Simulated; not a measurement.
# Bi⁺ in [Hg] 6p1 5f1: an all-electron calculation

Wanted: eigenvalues, radial structure and energy terms of the bismuth ion Bi+.

The numbers are computed with a radial shooting solver on a logarithmic mesh, Libxc functionals (scalar-relativistic Kohn-Sham, SCAN, spin-polarised, spherical densities, finite nucleus; open shells are filled with parallel spins first), except any that are marked as measured or tabulated.

## 1. Starting point

- element: bismuth (Z = 83)
- charge: +1
- electrons: 82
- configuration: [Hg] 6p1 5f1
- nuclear rms radius: 5.5211 fm

Outer shells as boxes (Hund's rule):

Bi⁺
```
[Hg] core
6p [↑ ][  ][  ]
5f [↑ ][  ][  ][  ][  ][  ][  ]
```

In the logs a row gives level, spin channel, occupation and eigenvalue; Etot, Ekin, Encl (electron-nucleus), Eh (Hartree) and Exc are energies, all in hartree; err is the last residual, it the number of iterations.

## 2. The run

Input:

```text
Z 83
configuration [Hg] 6p1 5f1
relativity scalar-relativistic
functional scan,scan
spin polarised
nucleus finite rms 5.5211 fm
c 137.035999084
```

Command:

```
$ python run_ks.py task.json out
```

This one command runs every case of the session in turn.

Standard output:

```text
1s      1   1.0000       -3334.55340254
2s      1   1.0000        -600.69311212
2p      1   3.0000        -513.92053226
3s      1   1.0000        -145.89118789
3p      1   3.0000        -120.96771219
3d      1   5.0000         -95.84166478
4s      1   1.0000         -34.13182691
4p      1   3.0000         -25.92930356
4d      1   5.0000         -16.50626987
4f      1   7.0000          -6.17241737
5s      1   1.0000          -6.40514317
5p      1   3.0000          -4.10652323
5d      1   5.0000          -1.51769362
6s      1   1.0000          -1.01532880
6p      1   1.0000          -0.58969508
5f      1   1.0000          -0.09107630
1s      2   1.0000       -3334.55276323
2s      2   1.0000        -600.69284870
2p      2   3.0000        -513.92004663
3s      2   1.0000        -145.89079232
3p      2   3.0000        -120.96722926
3d      2   5.0000         -95.84115038
4s      2   1.0000         -34.13135717
4p      2   3.0000         -25.92889644
4d      2   5.0000         -16.50560694
4f      2   7.0000          -6.17127952
5s      2   1.0000          -6.40599730
5p      2   3.0000          -4.10881121
5d      2   5.0000          -1.51291184
6s      2   1.0000          -0.98495475
6p      2   0.0000          -0.53563829
5f      2   0.0000          -0.03156420
Etot -21526.85165175425
Ekin 24400.306551158596
Encl -53753.72922222306
Eh 8222.211053677389
Exc -395.6400343671735
err 7.995294760334361e-06
it 11
```

It took 0.34 s on 1 thread of Arm Neoverse N1, shared host; peak memory 0.23 GiB.

Residual by iteration: 1.2e+01, 5.4e+00, 1.3e+00, 1.4e-01, 4.2e-02, 2.8e-03, 1.1e-03, 3.2e-04, 6.7e-05, 8.0e-06, 8.0e-06.

## 3. Shells

Sizes of the orbitals, from the radial functions (bohr):

| level | occupation | energy (eV) | <r> | outermost maximum (interpolated) | 90 % within | nodes |
| --- | --- | --- | --- | --- | --- | --- |
| 1s up | 1 | -90738 | 0.01579 | 0.00966 | 0.0290 | 0 |
| 1s down | 1 | -90738 | 0.01579 | 0.00966 | 0.0290 | 0 |
| 2s up | 1 | -16345.7 | 0.06646 | 0.0562 | 0.103 | 1 |
| 2s down | 1 | -16345.7 | 0.06646 | 0.0562 | 0.103 | 1 |
| 2p up | 3 | -13984.5 | 0.06054 | 0.0469 | 0.0988 | 0 |
| 2p down | 3 | -13984.5 | 0.06054 | 0.0469 | 0.0988 | 0 |
| 3s up | 1 | -3969.9 | 0.1714 | 0.158 | 0.252 | 2 |
| 3s down | 1 | -3969.9 | 0.1714 | 0.158 | 0.252 | 2 |
| 3p up | 3 | -3291.7 | 0.1737 | 0.159 | 0.260 | 1 |
| 3p down | 3 | -3291.7 | 0.1737 | 0.159 | 0.260 | 1 |
| 3d up | 5 | -2608.0 | 0.1576 | 0.130 | 0.244 | 0 |
| 3d down | 5 | -2608.0 | 0.1576 | 0.130 | 0.244 | 0 |
| 4s up | 1 | -928.77 | 0.3769 | 0.356 | 0.539 | 3 |
| 4s down | 1 | -928.76 | 0.3769 | 0.356 | 0.539 | 3 |
| 4p up | 3 | -705.57 | 0.4021 | 0.376 | 0.582 | 2 |
| 4p down | 3 | -705.56 | 0.4021 | 0.376 | 0.582 | 2 |
| 4d up | 5 | -449.16 | 0.4224 | 0.381 | 0.628 | 1 |
| 4d down | 5 | -449.14 | 0.4224 | 0.381 | 0.628 | 1 |
| 5s down | 1 | -174.32 | 0.8332 | 0.771 | 1.18 | 4 |
| 5s up | 1 | -174.29 | 0.8327 | 0.771 | 1.18 | 4 |
| 4f up | 7 | -167.96 | 0.4411 | 0.343 | 0.698 | 0 |
| 4f down | 7 | -167.93 | 0.4410 | 0.343 | 0.698 | 0 |
| 5p down | 3 | -111.81 | 0.9478 | 0.862 | 1.36 | 3 |
| 5p up | 3 | -111.74 | 0.9477 | 0.861 | 1.36 | 3 |
| 5d up | 5 | -41.299 | 1.228 | 1.03 | 1.85 | 2 |
| 5d down | 5 | -41.168 | 1.221 | 1.03 | 1.83 | 2 |
| 6s up | 1 | -27.629 | 2.086 | 1.84 | 3.01 | 5 |
| 6s down | 1 | -26.802 | 2.061 | 1.83 | 2.96 | 5 |
| 6p up | 1 | -16.046 | 2.627 | 2.29 | 3.82 | 4 |
| 6p down | 0 | -14.575 | 2.530 | 2.22 | 3.66 | 4 |
| 5f up | 1 | -2.478 | 7.967 | 7.15 | 12.0 | 1 |

The radial density on a logarithmic grid:

| r (bohr) | 4πr²ρ (e/bohr) |
| --- | --- |
| 0.000604 | 6.260 |
| 0.00101 | 13.26 |
| 0.00167 | 26.52 |
| 0.00278 | 49.67 |
| 0.00461 | 81.55 |
| 0.00768 | 110.7 |
| 0.0128 | 113.7 |
| 0.0212 | 103.3 |
| 0.0354 | 138.4 |
| 0.0591 | 150.0 |
| 0.0978 | 127.3 |
| 0.163 | 135.0 |
| 0.270 | 87.27 |
| 0.451 | 76.73 |
| 0.752 | 28.32 |
| 1.25 | 14.33 |
| 2.08 | 3.314 |
| 3.47 | 0.4537 |
| 5.74 | 0.1283 |
| 9.58 | 0.1018 |

Electron localisation function: r (bohr), ELF and a bar.

```
 0.000604  1.00 ##############################
  0.00101  1.00 ##############################
  0.00167  1.00 ##############################
  0.00278  1.00 ##############################
  0.00461  1.00 ##############################
  0.00768  0.98 #############################
   0.0128  0.79 ########################
   0.0212  0.34 ##########
   0.0354  0.61 ##################
   0.0591  0.66 ####################
   0.0978  0.39 ############
    0.163  0.68 ####################
    0.270  0.38 ###########
    0.451  0.65 ####################
    0.752  0.42 #############
     1.25  0.58 #################
     2.08  0.39 ############
     3.47  0.14 ####
     5.74  0.01 
     9.58  0.02 #
```

Radial Coulomb (F) and exchange (G) integrals, eV:

| integral | shells | value |
| --- | --- | --- |
| F0 | 5f, 5f | 3.072 |
| F2 | 5f, 5f | 1.583 |
| F4 | 5f, 5f | 1.028 |
| F6 | 5f, 5f | 0.751 |
| F0 | 5f, 6p | 3.982 |
| F2 | 5f, 6p | 0.954 |
| G2 | 5f, 6p | 0.485 |
| G4 | 5f, 6p | 0.316 |
| F0 | 5f, 6s | 4.026 |
| G3 | 5f, 6s | 0.228 |

X-ray form factor f at sin θ/λ (1/Å): 0.05: 80.35, 0.15: 74.21, 0.25: 66.35, 0.4: 55.55, 0.6: 44.65, 1: 30.76, 1.5: 20.37.

## 4. Results

| quantity | value |
| --- | --- |
| total energy | -21526.8517 hartree |
| exchange-correlation share of it | 1.84 % |
| −T/E | 1.1335 |
| highest occupied level | 5f up, -2.478 eV |
| most extended occupied level | 5f up, <r> = 7.97 bohr |
| radius at density 0.001 e/bohr³ | 4.10 bohr |
| maxima of the radial density | 5 |

The radial density shows 5 maxima for 6 occupied principal shells; where shells overlap, one shows as a shoulder or not at all. Relativity lifts −T/E to 1.133. This is not the tabulated ground configuration, so its levels and sizes aren't those of the ground state, and no measured value stands beside it.
